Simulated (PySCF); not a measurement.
# C7H10S+ (doublet): open-shell or spin-flip excitations

What do calculations give for the open-shell or spin-flip excitations of C7H10S+ (doublet) (`C=CCC(=S)C(=C)C`)?

Programs: PySCF 2.14.0, with routines of our own; each step states its level. All values are computed. Atoms count from 0.

## (1) The starting structure

18 atoms, charge 1, multiplicity 2; geometry from: GFN2-xTB.

## (2) Open-shell or spin-flip excitations: unrestricted TDA PBE0/def2-SVP

What the job is given:

```
{"job": {"kind": "uabs", "xc": "PBE0", "basis": "def2-SVP", "nstates": 10, "tda": true}, "charge": 1, "multiplicity": 2}
C      3.093194     0.786785    -0.169678
C      2.218678    -0.168714     0.177523
C      1.077911    -0.627730    -0.703469
C     -0.125660     0.039912    -0.147264
S      0.279338     1.098347     1.070665
C     -1.484628    -0.150852    -0.565027
C     -1.787222    -0.975995    -1.585591
C     -2.528612     0.608539     0.191634
H      3.051496     1.278440    -1.129003
H      3.871522     1.108323     0.501687
H      2.344524    -0.711291     1.106121
H      0.977931    -1.716758    -0.690543
H      1.235516    -0.327982    -1.744455
H     -2.808027    -1.101901    -1.906038
H     -1.045453    -1.539354    -2.125016
H     -2.648767     0.189010     1.190110
H     -2.241791     1.654849     0.300395
H     -3.488711     0.562690    -0.313227
```

Method: unrestricted TDA PBE0/def2-SVP, vertical, gas phase, core orbitals frozen in the response.

The run is started by

```console
$ OMP_NUM_THREADS=1 python excited_run.py task.json out
```

The driver reads the jobs from task.json and runs them one after another.

The log of the run:

```text
coarse grid: 15432 points
cycle   1  E = -669.6972611761  dE =  1.205e+00  |g| = 2.501e-01  |ddm| = 3.277e+00
cycle   2  E = -669.6418198531  dE =  5.544e-02  |g| = 4.033e-01  |ddm| = 8.385e-01
cycle   3  E = -669.7313438434  dE = -8.952e-02  |g| = 7.592e-02  |ddm| = 5.303e-01
cycle   4  E = -669.7343524724  dE = -3.009e-03  |g| = 3.444e-02  |ddm| = 1.303e-01
cycle   5  E = -669.7350216302  dE = -6.692e-04  |g| = 1.382e-02  |ddm| = 4.881e-02
cycle   6  E = -669.7351439422  dE = -1.223e-04  |g| = 4.949e-03  |ddm| = 2.501e-02
cycle   7  E = -669.7351759669  dE = -3.202e-05  |g| = 3.281e-03  |ddm| = 1.322e-02
cycle   8  E = -669.7351948732  dE = -1.891e-05  |g| = 1.500e-03  |ddm| = 1.008e-02
cycle   9  E = -669.7352018897  dE = -7.017e-06  |g| = 7.022e-04  |ddm| = 6.895e-03
final grid: 143928 points
cycle  10  E = -669.8125729636  dE = -2.923e-05  |g| = 7.352e-03  |ddm| = 3.105e-02
cycle  11  E = -669.8124973924  dE =  7.557e-05  |g| = 1.300e-02  |ddm| = 2.591e-02
cycle  12  E = -669.8126049947  dE = -1.076e-04  |g| = 1.763e-03  |ddm| = 2.000e-02
cycle  13  E = -669.8126072119  dE = -2.217e-06  |g| = 3.765e-04  |ddm| = 2.803e-03
cycle  14  E = -669.8126074942  dE = -2.823e-07  |g| = 2.914e-04  |ddm| = 8.831e-04
cycle  15  E = -669.8126077938  dE = -2.996e-07  |g| = 2.096e-04  |ddm| = 1.137e-03
cycle  16  E = -669.8126080359  dE = -2.421e-07  |g| = 1.358e-04  |ddm| = 1.410e-03
cycle  17  E = -669.8126081234  dE = -8.744e-08  |g| = 5.940e-05  |ddm| = 9.686e-04
cycle  18  E = -669.8126081411  dE = -1.775e-08  |g| = 3.932e-05  |ddm| = 4.844e-04
cycle  19  E = -669.8126081438  dE = -2.681e-09  |g| = 1.977e-05  |ddm| = 1.332e-04
cycle  20  E = -669.8126081447  dE = -8.899e-10  |g| = 9.576e-06  |ddm| = 1.001e-04
converged SCF energy = -669.8126081447

Static polarisability (au): isotropic 102.958, principal 56.819 99.955 152.099

<S^2> of the reference = 0.7693 (exact 0.7500)

Excitations
state   eV       nm        f      <S^2>   main configurations
  1   2.0312    610.4   0.00037   0.797   Hb->Lb 0.87, H-2b->Lb 0.09
  2   2.3824    520.4   0.00027   2.685   Hb->L+1b 0.48, H-1a->La 0.42
  3   2.8785    430.7   0.02424   0.804   Ha->La 0.70, H-1b->Lb 0.16
  4   2.8886    429.2   0.13712   0.783   H-1b->Lb 0.74, Ha->La 0.16
  5   3.5477    349.5   0.00012   0.819   H-2b->Lb 0.88
  6   3.6391    340.7   0.00361   2.033   H-1b->L+1b 0.94
  7   3.8966    318.2   0.00338   2.677   H-2b->L+1b 0.47, H-3a->La 0.40
  8   4.1716    297.2   0.00148   0.784   H-3b->Lb 0.92
  9   4.5286    273.8   0.00327   1.524   H-2a->La 0.88
 10   4.7460    261.2   0.29515   1.270   Ha->L+1a 0.33, H-1a->La 0.19, Hb->L+1b 0.18, H-1b->L+2b 0.17
```

Wall time 2.7 min (1 thread of Intel Xeon at 2.50GHz, shared host); peak memory 0.64 GiB.

Key values:

| quantity | value |
| --- | --- |
| ⟨S²⟩ | 0.769 |

Löwdin spin populations:

C0 0.30; C1 0.01; C2 0.02; C3 -0.04; S4 0.72; C5 0.02; C6 -0.04; C7 0.01; H8 0.00; H9 0.00; H10 0.00; H11 0.00; H12 0.00; H13 0.00; H14 0.00; H15 0.00; H16 0.01; H17 0.00

## (3) Open-shell or spin-flip excitations: unrestricted TDA CAM-B3LYP/pcseg-1

The job, as its differences from that of step 2:

```diff
@@ -1,2 +1,2 @@
-{"job": {"kind": "uabs", "xc": "PBE0", "basis": "def2-SVP", "nstates": 10, "tda": true}, "charge": 1, "multiplicity": 2}
+{"job": {"kind": "uabs", "xc": "CAM-B3LYP", "basis": "pcseg-1", "nstates": 2, "tda": true, "scf": {"guess": "sap", "fallback": true}, "grid": 3}, "charge": 1, "multiplicity": 2}
 C      3.093194     0.786785    -0.169678
```

Level: unrestricted TDA CAM-B3LYP/pcseg-1, vertical, gas phase, core orbitals frozen in the response.

The log of the run:

```text
final grid: 215792 points
cycle   1  E = -637.1764701379  dE =  2.761e+01  |g| = 6.592e+00  |ddm| = 2.351e+01
cycle   2  E = -609.1886096904  dE =  2.799e+01  |g| = 8.262e+00  |ddm| = 2.506e+01
cycle   3  E = -627.8386365897  dE = -1.865e+01  |g| = 6.792e+00  |ddm| = 1.662e+01
cycle   4  E = -652.3332335178  dE = -2.449e+01  |g| = 4.356e+00  |ddm| = 1.965e+01
cycle   5  E = -660.7296521830  dE = -8.396e+00  |g| = 3.242e+00  |ddm| = 1.707e+01
cycle   6  E = -670.0565190211  dE = -9.327e+00  |g| = 7.164e-01  |ddm| = 7.761e+00
cycle   7  E = -670.1603851138  dE = -1.039e-01  |g| = 6.420e-01  |ddm| = 1.519e+00
cycle   8  E = -670.3650544955  dE = -2.047e-01  |g| = 1.244e-01  |ddm| = 7.337e-01
cycle   9  E = -670.3722677778  dE = -7.213e-03  |g| = 4.949e-02  |ddm| = 1.797e-01
cycle  10  E = -670.3736387899  dE = -1.371e-03  |g| = 2.303e-02  |ddm| = 8.541e-02
[... 3 cycles left out ...]
cycle  14  E = -670.3741285506  dE = -9.961e-06  |g| = 1.089e-03  |ddm| = 6.468e-03
cycle  15  E = -670.3741352540  dE = -6.703e-06  |g| = 5.925e-04  |ddm| = 7.442e-03
cycle  16  E = -670.3741369954  dE = -1.741e-06  |g| = 3.615e-04  |ddm| = 3.860e-03
cycle  17  E = -670.3741375781  dE = -5.826e-07  |g| = 2.320e-04  |ddm| = 1.767e-03
cycle  18  E = -670.3741379921  dE = -4.140e-07  |g| = 1.683e-04  |ddm| = 1.493e-03
cycle  19  E = -670.3741382931  dE = -3.010e-07  |g| = 1.073e-04  |ddm| = 1.717e-03
cycle  20  E = -670.3741383893  dE = -9.611e-08  |g| = 6.711e-05  |ddm| = 1.072e-03
cycle  21  E = -670.3741384143  dE = -2.503e-08  |g| = 3.200e-05  |ddm| = 6.083e-04
cycle  22  E = -670.3741384183  dE = -4.005e-09  |g| = 1.647e-05  |ddm| = 2.285e-04
cycle  23  E = -670.3741384189  dE = -6.257e-10  |g| = 8.265e-06  |ddm| = 7.345e-05
converged SCF energy = -670.3741384189

Static polarisability (au): isotropic 105.594, principal 56.557 104.633 155.593

<S^2> of the reference = 0.7712 (exact 0.7500)

Excitations
state   eV       nm        f      <S^2>   main configurations
  1   2.1226    584.1   0.00032   0.802   Hb->Lb 0.76, H-2b->Lb 0.20
  2   2.4452    507.1   0.00025   2.708   Hb->L+1b 0.48, H-1a->La 0.42
```

It took 4.4 min on 1 thread of Intel Xeon at 2.50GHz, shared host; peak memory 0.81 GiB.

Key values:

| quantity | value |
| --- | --- |
| ⟨S²⟩ | 0.771 |

## (4) Open-shell or spin-flip excitations: unrestricted TDA r2SCAN/def2-SVP in dimethylsulfoxide

The job, as its differences from that of step 3:

```diff
@@ -1,2 +1,2 @@
-{"job": {"kind": "uabs", "xc": "CAM-B3LYP", "basis": "pcseg-1", "nstates": 2, "tda": true, "scf": {"guess": "sap", "fallback": true}, "grid": 3}, "charge": 1, "multiplicity": 2}
+{"job": {"kind": "uabs", "xc": "r2SCAN", "basis": "def2-SVP", "nstates": 10, "tda": true, "solvent": "dimethylsulfoxide", "scf": {"level_shift": 0.3, "fallback": true}}, "charge": 1, "multiplicity": 2}
 C      3.093194     0.786785    -0.169678
```

Method: unrestricted TDA r2SCAN/def2-SVP, vertical, IEF-PCM dimethylsulfoxide (non-equilibrium linear response), core orbitals frozen in the response.

The log of the run, shortened:

```text
final grid: 143928 points
cycle   1  E = -670.0975612649  dE =  8.726e-01  |g| = 3.074e-01  |ddm| = 3.182e+00
cycle   2  E = -670.1279082215  dE = -3.035e-02  |g| = 2.787e-01  |ddm| = 7.580e-01
cycle   3  E = -670.1618206503  dE = -3.391e-02  |g| = 8.884e-02  |ddm| = 2.369e-01
cycle   4  E = -670.1662115854  dE = -4.391e-03  |g| = 2.802e-02  |ddm| = 1.221e-01
cycle   5  E = -670.1668192763  dE = -6.077e-04  |g| = 7.902e-03  |ddm| = 4.599e-02
cycle   6  E = -670.1669573489  dE = -1.381e-04  |g| = 5.149e-03  |ddm| = 2.030e-02
cycle   7  E = -670.1670365378  dE = -7.919e-05  |g| = 3.775e-03  |ddm| = 1.508e-02
cycle   8  E = -670.1670865312  dE = -4.999e-05  |g| = 2.777e-03  |ddm| = 1.210e-02
cycle   9  E = -670.1671171489  dE = -3.062e-05  |g| = 2.067e-03  |ddm| = 1.009e-02
cycle  10  E = -670.1671329632  dE = -1.581e-05  |g| = 1.439e-03  |ddm| = 6.465e-03
[... 9 cycles left out ...]
cycle  20  E = -670.1671585619  dE = -2.061e-07  |g| = 2.847e-04  |ddm| = 9.701e-04
cycle  21  E = -670.1671586867  dE = -1.247e-07  |g| = 2.296e-04  |ddm| = 6.960e-04
cycle  22  E = -670.1671587595  dE = -7.278e-08  |g| = 1.766e-04  |ddm| = 4.960e-04
cycle  23  E = -670.1671588035  dE = -4.399e-08  |g| = 1.235e-04  |ddm| = 3.365e-04
cycle  24  E = -670.1671588265  dE = -2.307e-08  |g| = 8.712e-05  |ddm| = 2.537e-04
cycle  25  E = -670.1671588399  dE = -1.335e-08  |g| = 5.650e-05  |ddm| = 1.717e-04
cycle  26  E = -670.1671588464  dE = -6.488e-09  |g| = 3.597e-05  |ddm| = 1.148e-04
cycle  27  E = -670.1671588496  dE = -3.260e-09  |g| = 2.608e-05  |ddm| = 8.465e-05
cycle  28  E = -670.1671588514  dE = -1.763e-09  |g| = 1.648e-05  |ddm| = 5.998e-05
cycle  29  E = -670.1671588523  dE = -9.213e-10  |g| = 1.292e-05  |ddm| = 4.683e-05
level shift removed, Fock matrix diagonalised once more
converged SCF energy = -670.1671588523

Static polarisability (au): isotropic 150.357, principal 77.354 151.665 222.053

<S^2> of the reference = 0.7730 (exact 0.7500)

Excitations
state   eV       nm        f      <S^2>   main configurations
  1   1.9869    624.0   0.00052   0.798   Hb->Lb 0.96
  2   2.3924    518.2   0.00040   2.652   Hb->L+1b 0.47, H-1a->La 0.42
  3   2.7193    455.9   0.00143   0.851   Ha->La 0.85
  4   2.7819    445.7   0.17408   0.773   H-1b->Lb 0.89
  5   3.3007    375.6   0.00043   0.881   H-2b->Lb 0.91
  6   3.5086    353.4   0.00294   2.009   H-1b->L+1b 0.91
  7   3.7859    327.5   0.00561   2.561   H-2b->L+1b 0.45, H-3a->La 0.38
  8   3.8119    325.3   0.00378   0.927   H-3b->Lb 0.92
  9   4.2799    289.7   0.00463   1.459   H-2a->La 0.91
 10   4.3372    285.9   0.02931   0.784   H-4b->Lb 0.90
```

Run time: 5.8 min. Hardware: 1 thread of Intel Xeon at 2.50GHz, shared host; peak memory 0.89 GiB.

From this job:

| quantity | value |
| --- | --- |
| ⟨S²⟩ | 0.773 |

## (5) Results

```
                                                                                                             quantity                        value
                       lowest and brightest state of nearly pure spin, of 10 (step 2, unrestricted TDA PBE0/def2-SVP)  2.03 eV; 2.89 eV, f = 0.137
                    lowest and brightest state of nearly pure spin, of 2 (step 3, unrestricted TDA CAM-B3LYP/pcseg-1)  2.12 eV; 2.12 eV, f = 0.000
lowest and brightest state of nearly pure spin, of 10 (step 4, unrestricted TDA r2SCAN/def2-SVP in dimethylsulfoxide)  1.99 eV; 2.78 eV, f = 0.174
```

States whose ⟨S²⟩ lies well above the reference's are mixtures of spin states, an artefact of the unrestricted response, and are left out of the summary. The lowest state of nearly pure spin runs from 1.99 to 2.12 eV over the runs.
